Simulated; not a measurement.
# Te3Pd: from a guess to a relaxed structure, part 2 of 3

Aim: relax a trial structure of Te3Pd and see where it ends.

DFT PBE, scalar-relativistic, plane waves, PAW.

### 3 Coarse relaxation

input.yaml reads:

```yaml
crystal:
  lattice:
    - [0.0, 4.15775951, 4.15775951]
    - [4.15775951, 0.0, 4.15775951]
    - [4.15775951, 4.15775951, 0.0]
  atoms:
    - { symbol: Te, position: [0.25, 0.25, 0.25] }
    - { symbol: Te, position: [0.75, 0.75, 0.75] }
    - { symbol: Te, position: [0.5, 0.5, 0.5] }
    - { symbol: Pd, position: [0.0, 0.0, 0.0] }
basis:
  ecutwfc: 420
kpoints:
  mp_grid: { grid: [4, 4, 4] }
hamiltonian:
  xc: pbe
scf:
  occupations: { method: gaussian, width: 0.1 }
  lower_state_search: "off"
output:
  forces: true
  stress: true
  eigenvalues: true
relax:
  adjacent_minimum: "off"
  f_tol: 0.04
  max_steps: 70
  cell: { stress_tol: 0.4 }
```

Started as:

```sh
$ dft run input.yaml --threads 1 --pin off --max-ram 2048MiB --backend cpu --events-out ev --progress --plain --runs-dir out
```

Standard output:

```text
Warning: RAYON_NUM_THREADS=1 ignored (pool sized by the plan → 1); use --threads N
Engine: dft, aarch64-unknown-linux-gnu
Pseudopotentials: kind: paw
Pseudopotential: Te, paw, valence charge 16, recommended cutoff 420 eV (normal), Te.paw
Pseudopotential: Pd, paw, valence charge 18, recommended cutoff 420 eV (normal), Pd.paw
Functional definition: PBE
  parameter kappa = 0.804
  parameter beta = 0.06672455060314922
  exchange = pbe_x(kappa = kappa, mu = beta*pi^2/3)
  correlation = pbe_c(beta = beta)
Crystal: 4 atoms, lattice volume = 143.750 Å³
Basis set: ecut = 420 eV, 2741 PW (Γ), exchange–correlation on 80×80×80 points (8 copies of the dense FFT grid, shifted against one another)
Bands: 40, of which v1, the nominal top of the filled ones, is band 33 counted from 1 (32 counted from 0)
Symmetry: 48 space group operations
Space group: Fm-3m (ITA 225), of the structure as read, at distance tolerance 5.2e-5 Å
k-points: 8 of 64
Non-local potential: Te, projectors of the file, l = 0: 2, l = 1: 2, l = 2: 2, l = 3: 2
Non-local potential: Pd, projectors of the file, l = 0: 2, l = 1: 2, l = 2: 2, l = 3: 1
PAW form: soft (Blöchl's): semilocal exchange-correlation on the pseudo side does not see the compensation charge
PAW one-centre angular grid: Te, 590 points (default); XC on 64 Gauss nodes
PAW one-centre angular grid: Pd, 590 points (default); XC on 64 Gauss nodes
Initial density: superposition of atomic densities (neutral atoms: chi_scale 0, normalization atom), corrected by the library's trained network
Initial wavefunctions: pseudopotential atomic-orbital guess
Functional: x = pbe(κ = 0.804, μ = 0.2195149727645171), c = pbe(β = 0.06672455060314922)
SCF iter   1: F=—  HF=-27909.439736 eV  |F-HF|=—  |Δ(HF+E_count)|=         —  Δρ=5.68e-3  dr2=1.12e-1  ethr=1.77e-3  ⟨swp⟩=7.2  Hψ=1291  notcnv=0
preconditioner: auto → Kerker (q_TF=auto, 2.396 Å⁻¹)  [metal: Δε(μ)=0.096 eV  Ē_g=6.501 eV  σ=0.100 eV  W_gap=0.49  n_scr=26 (ndim 8)  ℏωp=16.4 eV  f_vac=0.000  D(μ)=5.39/eV (n_scr^D=50)]
SCF iter   2: F=—  HF=-27909.433643 eV  |F-HF|=—  |Δ(HF+E_count)|=   6.09e-3  Δρ=2.47e-3  dr2=2.67e-2  ethr=1.69e-4  ⟨swp⟩=1.0  Hψ=384  notcnv=0
SCF iter   3: F=—  HF=-27909.431712 eV  |F-HF|=—  |Δ(HF+E_count)|=   1.93e-3  Δρ=5.34e-4  dr2=9.13e-4  ethr=4.04e-5  ⟨swp⟩=1.0  Hψ=311  notcnv=0
SCF iter   4: F=—  HF=-27909.431702 eV  |F-HF|=—  |Δ(HF+E_count)|=   9.81e-6  Δρ=9.28e-5  dr2=7.92e-6  ethr=1.38e-6  ⟨swp⟩=2.0  Hψ=365  notcnv=0
SCF iter   5: F=—  HF=-27909.431712 eV  |F-HF|=—  |Δ(HF+E_count)|=   1.03e-5  Δρ=2.79e-5  dr2=1.81e-6  ethr=1.20e-8  ⟨swp⟩=2.0  Hψ=546  notcnv=0
SCF iter   6: F=—  HF=-27909.431713 eV  |F-HF|=—  |Δ(HF+E_count)|=   5.55e-7  Δρ=9.00e-6  dr2=2.12e-7  ethr=2.75e-9  ⟨swp⟩=2.2  Hψ=477  notcnv=0
SCF iter   7: F=-27909.431713 eV  HF=-27909.431713 eV  |F-HF|=4.13e-9  |Δ(HF+E_count)|=   8.90e-9  Δρ=2.51e-6  dr2=9.74e-9  ethr=1.52e-10  ⟨swp⟩=9.6  Hψ=1294  notcnv=0
SCF 1 converged in 7 iterations: F = -27909.431713 eV  dr2 = 9.74e-9
relax step   1: F+E_penalty+E_count = -27909.43171300 eV  Δ(F+E_penalty+E_count) = +0.000e0 eV  max|allowed force component| = 1.735e-18 eV/Å  Δτ_max = 0.0000 Å  P = -9.394 GPa  Ω = 143.750 Å³  (7 SCF iters, dr2 threshold 1.00e-7 eV, accepted)
Crystal: 4 atoms, lattice volume = 123.735 Å³
Basis set: ecut = 420 eV, 2421 PW (Γ), exchange–correlation on 80×80×80 points (8 copies of the dense FFT grid, shifted against one another)
Initial density: handed on by an earlier stage of this run
Initial wavefunctions: those handed on with the density
iter 1 solved again at ethr=1.01e-3 eV; its pass at ethr=3.10e-3 eV (dr2=6.64e-1 eV) is discarded
SCF iter   1: F=—  HF=-27910.625732 eV  |F-HF|=—  |Δ(HF+E_count)|=         —  Δρ=1.65e-2  dr2=6.65e-1  ethr=1.01e-3  ⟨swp⟩=1.0  Hψ=1698  notcnv=0
preconditioner: auto → Kerker (q_TF=auto, 2.457 Å⁻¹)  [metal: Δε(μ)=0.068 eV  Ē_g=6.962 eV  σ=0.100 eV  W_gap=0.37  n_scr=26 (ndim 8)  ℏωp=17.7 eV  f_vac=0.000  D(μ)=8.02/eV (n_scr^D=64)]
SCF iter   2: F=—  HF=-27910.585997 eV  |F-HF|=—  |Δ(HF+E_count)|=   3.97e-2  Δρ=7.48e-3  dr2=1.60e-1  ethr=1.01e-3  ⟨swp⟩=1.2  Hψ=323  notcnv=0
SCF iter   3: F=—  HF=-27910.573365 eV  |F-HF|=—  |Δ(HF+E_count)|=   1.26e-2  Δρ=1.79e-3  dr2=1.04e-2  ethr=2.42e-4  ⟨swp⟩=1.0  Hψ=320  notcnv=0
SCF iter   4: F=—  HF=-27910.572819 eV  |F-HF|=—  |Δ(HF+E_count)|=   5.45e-4  Δρ=3.04e-4  dr2=2.19e-4  ethr=1.58e-5  ⟨swp⟩=1.6  Hψ=351  notcnv=0
SCF iter   5: F=—  HF=-27910.572817 eV  |F-HF|=—  |Δ(HF+E_count)|=   2.38e-6  Δρ=5.84e-5  dr2=8.63e-6  ethr=3.32e-7  ⟨swp⟩=2.0  Hψ=432  notcnv=0
SCF iter   6: F=—  HF=-27910.572818 eV  |F-HF|=—  |Δ(HF+E_count)|=   8.62e-7  Δρ=1.57e-5  dr2=4.53e-7  ethr=1.31e-8  ⟨swp⟩=2.2  Hψ=446  notcnv=0
SCF iter   7: F=-27910.572818 eV  HF=-27910.572818 eV  |F-HF|=6.66e-8  |Δ(HF+E_count)|=   1.26e-7  Δρ=6.71e-6  dr2=1.00e-7  ethr=6.06e-10  ⟨swp⟩=8.0  Hψ=1313  notcnv=0
SCF 2 converged in 7 iterations: F = -27910.572818 eV  dr2 = 1.00e-7
relax step   2: F+E_penalty+E_count = -27910.57281798 eV  Δ(F+E_penalty+E_count) = -1.141e0 eV  max|allowed force component| = 2.226e-17 eV/Å  Δτ_max = 0.0000 Å  P = -8.457 GPa  Ω = 123.735 Å³  energy of the carried Pulay correction = +3.012e-3 eV  (7 SCF iters, dr2 threshold 4.00e-7 eV, accepted)
Crystal: 4 atoms, lattice volume = 105.670 Å³
Basis set: ecut = 420 eV, 2085 PW (Γ), exchange–correlation on 80×80×80 points (8 copies of the dense FFT grid, shifted against one another)
iter 1 solved again at ethr=1.31e-3 eV; its pass at ethr=3.10e-3 eV (dr2=8.62e-1 eV) is discarded
SCF iter   1: F=—  HF=-27911.424709 eV  |F-HF|=—  |Δ(HF+E_count)|=         —  Δρ=2.09e-2  dr2=8.64e-1  ethr=1.31e-3  ⟨swp⟩=1.0  Hψ=1805  notcnv=0
preconditioner: auto → Kerker (q_TF=auto, 2.522 Å⁻¹)  [metal: Δε(μ)=0.086 eV  Ē_g=7.585 eV  σ=0.100 eV  W_gap=0.41  n_scr=26 (ndim 8)  ℏωp=19.1 eV  f_vac=0.000  D(μ)=5.57/eV (n_scr^D=58)]
SCF iter   2: F=—  HF=-27911.362788 eV  |F-HF|=—  |Δ(HF+E_count)|=   6.19e-2  Δρ=9.00e-3  dr2=1.94e-1  ethr=1.31e-3  ⟨swp⟩=1.6  Hψ=330  notcnv=0
preconditioner: auto → Resta (q_TF=auto, 2.522 Å⁻¹)  ε∞=7.2  [insulator: Δε(μ)=0.244 eV  Ē_g=7.687 eV  σ=0.100 eV  W_gap=0.56  n_scr=26 (ndim 8)  ℏωp=19.1 eV  f_vac=0.000  D(μ)=6.70/eV (n_scr^D=64)  ε∞_Penn≈7.2]
SCF iter   3: F=—  HF=-27911.345489 eV  |F-HF|=—  |Δ(HF+E_count)|=   1.73e-2  Δρ=1.92e-3  dr2=8.82e-3  ethr=2.94e-4  ⟨swp⟩=1.1  Hψ=321  notcnv=0
SCF iter   4: F=—  HF=-27911.345111 eV  |F-HF|=—  |Δ(HF+E_count)|=   3.78e-4  Δρ=3.14e-4  dr2=7.64e-5  ethr=1.34e-5  ⟨swp⟩=1.2  Hψ=388  notcnv=0
SCF iter   5: F=—  HF=-27911.345120 eV  |F-HF|=—  |Δ(HF+E_count)|=   8.71e-6  Δρ=4.57e-5  dr2=3.25e-6  ethr=1.16e-7  ⟨swp⟩=2.0  Hψ=428  notcnv=0
SCF iter   6: F=-27911.345120 eV  HF=-27911.345120 eV  |F-HF|=1.26e-7  |Δ(HF+E_count)|=   3.06e-8  Δρ=1.20e-5  dr2=2.29e-7  ethr=6.06e-10  ⟨swp⟩=9.2  Hψ=1405  notcnv=0
SCF 3 converged in 6 iterations: F = -27911.345120 eV  dr2 = 2.29e-7
relax step   3: F+E_penalty+E_count = -27911.34511970 eV  Δ(F+E_penalty+E_count) = -7.723e-1 eV  max|allowed force component| = 2.804e-17 eV/Å  Δτ_max = 0.0000 Å  P = -4.316 GPa  Ω = 105.670 Å³  energy of the carried Pulay correction = +6.148e-3 eV  (6 SCF iters, dr2 threshold 4.00e-7 eV, accepted)
Crystal: 4 atoms, lattice volume = 91.779 Å³
Basis set: ecut = 420 eV, 1807 PW (Γ), exchange–correlation on 80×80×80 points (8 copies of the dense FFT grid, shifted against one another)
iter 1 solved again at ethr=9.00e-4 eV; its pass at ethr=3.10e-3 eV (dr2=5.94e-1 eV) is discarded
SCF iter   1: F=—  HF=-27911.458559 eV  |F-HF|=—  |Δ(HF+E_count)|=         —  Δρ=1.87e-2  dr2=5.99e-1  ethr=9.00e-4  ⟨swp⟩=1.0  Hψ=1644  notcnv=0
preconditioner: auto → Resta (q_TF=auto, 2.582 Å⁻¹)  ε∞=7.1  [insulator: Δε(μ)=0.128 eV  Ē_g=8.291 eV  σ=0.100 eV  W_gap=0.55  n_scr=26 (ndim 8)  ℏωp=20.5 eV  f_vac=0.000  D(μ)=4.41/eV (n_scr^D=50)  ε∞_Penn≈7.1]
SCF iter   2: F=—  HF=-27911.403532 eV  |F-HF|=—  |Δ(HF+E_count)|=   5.50e-2  Δρ=7.51e-3  dr2=1.19e-1  ethr=9.00e-4  ⟨swp⟩=2.0  Hψ=340  notcnv=0
preconditioner: auto → Kerker (q_TF=auto, 2.582 Å⁻¹)  [metal: Δε(μ)=0.045 eV  Ē_g=8.329 eV  σ=0.100 eV  W_gap=0.24  n_scr=26 (ndim 8)  ℏωp=20.5 eV  f_vac=0.000  D(μ)=5.17/eV (n_scr^D=58)]
SCF iter   3: F=—  HF=-27911.389854 eV  |F-HF|=—  |Δ(HF+E_count)|=   1.37e-2  Δρ=1.72e-3  dr2=6.31e-3  ethr=1.81e-4  ⟨swp⟩=1.0  Hψ=328  notcnv=0
SCF iter   4: F=—  HF=-27911.389085 eV  |F-HF|=—  |Δ(HF+E_count)|=   7.68e-4  Δρ=3.21e-4  dr2=9.33e-5  ethr=9.56e-6  ⟨swp⟩=1.8  Hψ=407  notcnv=0
SCF iter   5: F=—  HF=-27911.389071 eV  |F-HF|=—  |Δ(HF+E_count)|=   1.44e-5  Δρ=6.69e-5  dr2=6.68e-6  ethr=1.41e-7  ⟨swp⟩=2.0  Hψ=468  notcnv=0
SCF iter   6: F=-27911.389070 eV  HF=-27911.389070 eV  |F-HF|=4.89e-8  |Δ(HF+E_count)|=   3.20e-7  Δρ=1.59e-5  dr2=1.95e-7  ethr=6.06e-10  ⟨swp⟩=7.9  Hψ=1633  notcnv=0
SCF 4 converged in 6 iterations: F = -27911.389070 eV  dr2 = 1.95e-7
relax step   4: F+E_penalty+E_count = -27911.38907037 eV  Δ(F+E_penalty+E_count) = -4.395e-2 eV  max|allowed force component| = 2.139e-17 eV/Å  Δτ_max = 0.0000 Å  P = +4.742 GPa  Ω = 91.779 Å³  energy of the carried Pulay correction = +8.886e-3 eV  (6 SCF iters, dr2 threshold 4.00e-7 eV, accepted)
Crystal: 4 atoms, lattice volume = 98.562 Å³
Basis set: ecut = 420 eV, 1917 PW (Γ), exchange–correlation on 80×80×80 points (8 copies of the dense FFT grid, shifted against one another)
iter 1 solved again at ethr=2.61e-4 eV; its pass at ethr=3.10e-3 eV (dr2=1.72e-1 eV) is discarded
SCF iter   1: F=—  HF=-27911.485290 eV  |F-HF|=—  |Δ(HF+E_count)|=         —  Δρ=9.56e-3  dr2=1.75e-1  ethr=2.61e-4  ⟨swp⟩=1.0  Hψ=1533  notcnv=0
preconditioner: auto → Kerker (q_TF=auto, 2.552 Å⁻¹)  [metal: Δε(μ)=0.089 eV  Ē_g=8.084 eV  σ=0.100 eV  W_gap=0.47  n_scr=26 (ndim 8)  ℏωp=19.8 eV  f_vac=0.000  D(μ)=6.29/eV (n_scr^D=58)]
SCF iter   2: F=—  HF=-27911.468963 eV  |F-HF|=—  |Δ(HF+E_count)|=   1.63e-2  Δρ=4.08e-3  dr2=4.06e-2  ethr=2.61e-4  ⟨swp⟩=1.0  Hψ=320  notcnv=0
SCF iter   3: F=—  HF=-27911.464300 eV  |F-HF|=—  |Δ(HF+E_count)|=   4.66e-3  Δρ=9.25e-4  dr2=1.79e-3  ethr=6.16e-5  ⟨swp⟩=1.1  Hψ=321  notcnv=0
SCF iter   4: F=—  HF=-27911.464091 eV  |F-HF|=—  |Δ(HF+E_count)|=   2.08e-4  Δρ=1.88e-4  dr2=6.50e-5  ethr=2.72e-6  ⟨swp⟩=2.0  Hψ=380  notcnv=0
SCF iter   5: F=—  HF=-27911.464075 eV  |F-HF|=—  |Δ(HF+E_count)|=   1.68e-5  Δρ=5.03e-5  dr2=3.93e-6  ethr=9.85e-8  ⟨swp⟩=2.0  Hψ=426  notcnv=0
SCF iter   6: F=-27911.464074 eV  HF=-27911.464074 eV  |F-HF|=1.26e-7  |Δ(HF+E_count)|=   2.37e-7  Δρ=1.69e-5  dr2=2.85e-7  ethr=6.06e-10  ⟨swp⟩=7.5  Hψ=1400  notcnv=0
SCF 5 converged in 6 iterations: F = -27911.464074 eV  dr2 = 2.85e-7
relax step   5: F+E_penalty+E_count = -27911.46407427 eV  Δ(F+E_penalty+E_count) = -7.500e-2 eV  max|allowed force component| = 1.388e-17 eV/Å  Δτ_max = 0.0000 Å  P = -0.712 GPa  Ω = 98.562 Å³  energy of the carried Pulay correction = +7.510e-3 eV  (6 SCF iters, dr2 threshold 4.00e-7 eV, accepted)
Crystal: 4 atoms, lattice volume = 97.531 Å³
iter 1 solved again at ethr=6.13e-6 eV; its pass at ethr=3.10e-3 eV (dr2=4.05e-3 eV) is discarded
SCF iter   1: F=—  HF=-27911.467172 eV  |F-HF|=—  |Δ(HF+E_count)|=         —  Δρ=1.49e-3  dr2=4.10e-3  ethr=6.13e-6  ⟨swp⟩=1.8  Hψ=1551  notcnv=0
preconditioner: auto → Resta (q_TF=auto, 2.556 Å⁻¹)  ε∞=7.0  [insulator: Δε(μ)=0.403 eV  Ē_g=8.104 eV  σ=0.100 eV  W_gap=0.52  n_scr=26 (ndim 8)  ℏωp=19.9 eV  f_vac=0.000  D(μ)=6.25/eV (n_scr^D=58)  ε∞_Penn≈7.0]
SCF iter   2: F=—  HF=-27911.466814 eV  |F-HF|=—  |Δ(HF+E_count)|=   3.58e-4  Δρ=6.01e-4  dr2=8.33e-4  ethr=6.13e-6  ⟨swp⟩=1.0  Hψ=320  notcnv=0
preconditioner: auto → Kerker (q_TF=auto, 2.556 Å⁻¹)  [metal: Δε(μ)=0.012 eV  Ē_g=8.089 eV  σ=0.100 eV  W_gap=0.07  n_scr=26 (ndim 8)  ℏωp=19.9 eV  f_vac=0.000  D(μ)=6.29/eV (n_scr^D=58)]
SCF iter   3: F=—  HF=-27911.466725 eV  |F-HF|=—  |Δ(HF+E_count)|=   8.88e-5  Δρ=1.32e-4  dr2=3.49e-5  ethr=1.26e-6  ⟨swp⟩=1.1  Hψ=321  notcnv=0
SCF iter   4: F=—  HF=-27911.466716 eV  |F-HF|=—  |Δ(HF+E_count)|=   8.94e-6  Δρ=2.73e-5  dr2=5.82e-7  ethr=5.28e-8  ⟨swp⟩=2.0  Hψ=375  notcnv=0
iter 5 did not close the SCF: its close was put off for the readings that it lacked (scf_convergence_deferred on its scf_iter line)
SCF iter   5: F=-27911.466716 eV  HF=-27911.466716 eV  |F-HF|=7.70e-8  |Δ(HF+E_count)|=   7.69e-8  Δρ=7.31e-6  dr2=9.58e-8  ethr=8.82e-10  ⟨swp⟩=2.0  Hψ=586  notcnv=0
SCF iter   6: F=-27911.466716 eV  HF=-27911.466716 eV  |F-HF|=1.07e-9  |Δ(HF+E_count)|=   8.04e-9  Δρ=1.55e-6  dr2=2.44e-9  ethr=1.45e-10  ⟨swp⟩=4.2  Hψ=1357  notcnv=0
SCF 6 converged in 6 iterations: F = -27911.466716 eV  dr2 = 2.44e-9
relax step   6: F+E_penalty+E_count = -27911.46671628 eV  Δ(F+E_penalty+E_count) = -2.642e-3 eV  max|allowed force component| = 2.891e-17 eV/Å  Δτ_max = 0.0000 Å  P = -0.037 GPa  Ω = 97.531 Å³  energy of the carried Pulay correction = +7.714e-3 eV  (6 SCF iters, dr2 threshold 4.00e-7 eV, accepted)
Basis set: ecut = 420 eV, 1917 PW (Γ), exchange–correlation on 72×72×72 points (8 copies of the dense FFT grid, shifted against one another)
Initial wavefunctions: pseudopotential atomic-orbital guess (no wavefunctions were taken with the density)
iter 1 solved again at ethr=6.58e-8 eV; its pass at ethr=3.10e-3 eV (dr2=4.34e-5 eV) is discarded
SCF iter   1: F=—  HF=-27911.460861 eV  |F-HF|=—  |Δ(HF+E_count)|=         —  Δρ=4.33e-4  dr2=2.60e-5  ethr=6.58e-8  ⟨swp⟩=3.6  Hψ=2143  notcnv=0
preconditioner: auto → Kerker (q_TF=auto, 2.556 Å⁻¹)  [metal: Δε(μ)=0.017 eV  Ē_g=8.092 eV  σ=0.100 eV  W_gap=0.10  n_scr=26 (ndim 8)  ℏωp=19.9 eV  f_vac=0.000  D(μ)=6.31/eV (n_scr^D=58)]
SCF iter   2: F=—  HF=-27911.460887 eV  |F-HF|=—  |Δ(HF+E_count)|=   2.63e-5  Δρ=2.23e-4  dr2=8.81e-6  ethr=3.94e-8  ⟨swp⟩=2.0  Hψ=578  notcnv=0
SCF iter   3: F=—  HF=-27911.460895 eV  |F-HF|=—  |Δ(HF+E_count)|=   7.16e-6  Δρ=3.93e-5  dr2=4.01e-7  ethr=1.33e-8  ⟨swp⟩=2.0  Hψ=572  notcnv=0
SCF iter   4: F=—  HF=-27911.460891 eV  |F-HF|=—  |Δ(HF+E_count)|=   3.83e-6  Δρ=4.17e-6  dr2=7.67e-9  ethr=6.08e-10  ⟨swp⟩=2.0  Hψ=380  notcnv=0
iter 5 did not close the SCF: its close was put off for the readings that it lacked (scf_convergence_deferred on its scf_iter line)
SCF iter   5: F=-27911.460891 eV  HF=-27911.460891 eV  |F-HF|=1.67e-10  |Δ(HF+E_count)|=   1.87e-9  Δρ=5.46e-7  dr2=3.40e-10  ethr=1.16e-11  ⟨swp⟩=2.1  Hψ=578  notcnv=0
SCF iter   6: F=-27911.460891 eV  HF=-27911.460891 eV  |F-HF|=3.64e-11  |Δ(HF+E_count)|=  6.55e-11  Δρ=2.04e-7  dr2=6.97e-11  ethr=1.00e-12  ⟨swp⟩=2.8  Hψ=1274  notcnv=0
SCF 7 converged in 6 iterations: F = -27911.460891 eV  dr2 = 6.97e-11
relax step   7: F+E_penalty+E_count = -27911.46089071 eV  Δ(F+E_penalty+E_count) = +5.826e-3 eV  max|allowed force component| = 3.816e-17 eV/Å  Δτ_max = 0.0000 Å  P = -0.065 GPa  Ω = 97.531 Å³  stress off target by 6.46e-2 GPa  SCF on the basis re-selected at this cell (its energy is not comparable with the rows above)  (6 SCF iters)
basis re-selected at this cell: Δ(F+E_penalty+E_count) = +5.826e-3 eV, ΔP = -0.027 GPa vs the last step (what re-selecting the basis moved, of the pressure what is left beyond the Pulay correction that the steps carried, after the strain that the cell walked since its last selection, with what the two solves' SCF thresholds leave and, on support functions, any second-order correction that the steps lacked; it is no measure of the basis error at this ecutwfc). The dense FFT grid was sized anew with the basis: this SCF ran on 36×36×36 points, the steps before it on 40×40×40, so part of this shift can come from that change (see relax.cell in the input reference). This SCF's stress stands 6.46e-2 GPa from its target on what of the cell is left free (relax.cell.stress_tol is 4.00e-1 GPa) and its largest allowed force component is 3.82e-17 eV/Å (relax.f_tol is 4.00e-2 eV/Å): within both
SCF converged after 6 iterations
Free energy (F): -27911.460891 eV
Harris-Foulkes:  -27911.460891 eV  (|F-HF|=3.64e-11)
Internal energy: -27911.429320 eV  (E = F + TS)
E sigma→0 (E₀):  -27911.445105 eV
Entropy (-TS):   -0.031571 eV (-7.893 meV/atom)
Fermi energy:    13.142331 eV
--- Per-component energies (eV) ---
  E_band       = -850.418198
  E_kinetic    = 1055.965207
  E_local      = -5109.726928  (includes V_loc(G=0)·N_el)
  E_nonlocal   = -712.245191
  E_hartree    = 2954.150591
  E_xc         = -540.892715
  E_vxc        = -523.102983  (∫ρ·V_xc dr)
  E_paw        = -17737.702584  (= ΣΔE_a)
  E_vpaw       = -1469.609469  (= ΣTr[D̂ρ^β])
  E_aug_tail   = -0.000354  (compensation charges beyond the density's cutoff)
  E_ewald      = -7820.977346
  E_smearing   = -0.031571  (= −TS)
  E_closure    = -0.000000  (closes the sum)
  Σ components = -27911.460891   (vs F -27911.460891, Δ=0.00e0)
--- Forces (eV/Å), atoms counted from 1 ---
  atom   1  Te     0.00000000     0.00000000    -0.00000000
  atom   2  Te    -0.00000000    -0.00000000    -0.00000000
  atom   3  Te     0.00000000     0.00000000     0.00000000
  atom   4  Pd    -0.00000000     0.00000000    -0.00000000
  max |Σ_I F_I| component: 1.85e-17 eV/Å
--- Stress (GPa, compression-positive) ---
       -0.064624       0.000000      -0.000000
       -0.000000      -0.064624      -0.000000
       -0.000000      -0.000000      -0.064624
  P = ⅓ Tr σ = -0.0646 GPa (-0.646 kbar)
--- Band table (eV; the first three rows and the last of 8) ---
  k-point 0: bands = ["-70.5335", "-36.2969", "-36.2969", "-36.2969", "-24.6570", "-24.6570", "-24.6570", "-24.6548", "-24.6548", "-24.2244", "-24.2244", "-24.2156", "-24.2156", "-24.2156", "-24.2079", "-24.2079", "-24.2079", "-24.2060", "-24.2060", "-1.0919", "3.0706", "4.1369", "8.6840", "8.6840", "8.6840", "9.4698", "9.4698", "9.4698", "10.9520", "10.9520", "12.5366", "12.5366", "12.5366", "12.9405", "12.9405", "12.9405", "15.3681", "17.6688", "17.6688", "21.0397"]
  k-point 1: bands = ["-70.5335", "-36.2970", "-36.2969", "-36.2969", "-24.6572", "-24.6572", "-24.6567", "-24.6546", "-24.6546", "-24.2219", "-24.2219", "-24.2144", "-24.2144", "-24.2140", "-24.2099", "-24.2090", "-24.2090", "-24.2085", "-24.2085", "-0.6585", "2.4746", "3.4715", "8.2871", "8.2871", "8.6840", "9.7152", "9.7152", "10.7661", "11.4749", "11.4749", "11.6078", "11.6078", "11.7092", "13.7493", "13.7809", "13.7809", "17.0242", "18.6242", "18.6242", "19.2585"]
  k-point 2: bands = ["-70.5335", "-36.2970", "-36.2970", "-36.2970", "-24.6575", "-24.6575", "-24.6564", "-24.6544", "-24.6544", "-24.2155", "-24.2155", "-24.2153", "-24.2153", "-24.2127", "-24.2127", "-24.2125", "-24.2118", "-24.2101", "-24.2101", "0.1821", "1.3060", "3.1084", "8.0114", "8.0114", "8.8315", "10.1630", "10.1630", "10.7688", "10.7688", "11.4594", "11.8249", "11.8249", "12.1300", "13.9747", "14.9794", "14.9794", "16.8857", "17.4459", "17.4459", "21.1696"]
  k-point 7: bands = ["-70.5335", "-36.2970", "-36.2970", "-36.2970", "-24.6578", "-24.6568", "-24.6568", "-24.6543", "-24.6542", "-24.2207", "-24.2207", "-24.2144", "-24.2141", "-24.2111", "-24.2111", "-24.2108", "-24.2102", "-24.2102", "-24.2082", "1.0754", "1.5406", "1.5406", "6.6389", "8.8669", "8.8669", "10.0787", "10.6380", "10.9393", "11.3301", "11.3930", "11.3930", "12.7327", "13.1472", "14.1486", "14.3928", "14.3928", "17.3050", "18.9474", "18.9824", "18.9824"]
--- Relaxed structure (6 steps of the walk, 6 accepted, 1 SCFs on fresh bases) ---
  F+E_penalty+E_count = -27911.46089071 eV   max|allowed force component| = 3.816e-17 eV/Å   (the final SCF, on the basis selected at the relaxed cell)
  cell:  # Å, volume = 97.5310 Å³
    - [-1.987195092707049e-33, 3.653458693693412, 3.6534586936934126]
    - [3.653458693693412, -3.808790594711684e-33, 3.6534586936934126]
    - [3.653458693693412, 3.653458693693412, 3.948913325494081e-34]
  atoms:
    - { symbol: Te, position: [0.25, 0.25, 0.25] }
    - { symbol: Te, position: [0.75, 0.75, 0.75] }
    - { symbol: Te, position: [0.5, 0.5, 0.5] }
    - { symbol: Pd, position: [7.316042596825997e-34, -4.181662039313614e-34, -4.846174240062019e-34] }
```

It took 22 s on 1 thread of Arm Neoverse V1, shared host; peak memory 0.4 GiB.

Relaxation path:

| step | E - E(step 1) (eV/cell) | largest force component (eV/Å) | pressure (GPa) | volume (Å³) |
| --- | --- | --- | --- | --- |
| 1 | 0.0000 | 0.0000 | -9.39 | 143.75 |
| 2 | -1.1411 | 0.0000 | -8.46 | 123.73 |
| 3 | -1.9134 | 0.0000 | -4.32 | 105.67 |
| 4 | -1.9574 | 0.0000 | 4.74 | 91.78 |
| 5 | -2.0324 | 0.0000 | -0.71 | 98.56 |
| 6 | -2.0350 | 0.0000 | -0.04 | 97.53 |
| 7 | -2.0292 | 0.0000 | -0.06 | 97.53 |

Step 1 is the start. Step 7 repeats the geometry before it on a plane-wave basis chosen anew for that cell, so its energy need not be comparable with the rows above.

Lengths and angles in the start's conventional setting:

|  | before | after | change |
| --- | --- | --- | --- |
| a (Å) | 8.316 | 7.307 | -12.1 % |
| b (Å) | 8.316 | 7.307 | -12.1 % |
| c (Å) | 8.316 | 7.307 | -12.1 % |
| volume (Å³/atom) | 35.94 | 24.38 | -32.2 % |
| shortest distance (Å) | 3.601 | 3.164 | -12.1 % |
| space group (0.01 Å) | Fm-3m | Fm-3m | same |

The run keeps the 48 symmetry operations of the start, so it could not have lowered the symmetry.

(Part 2 of 3 ends here.)
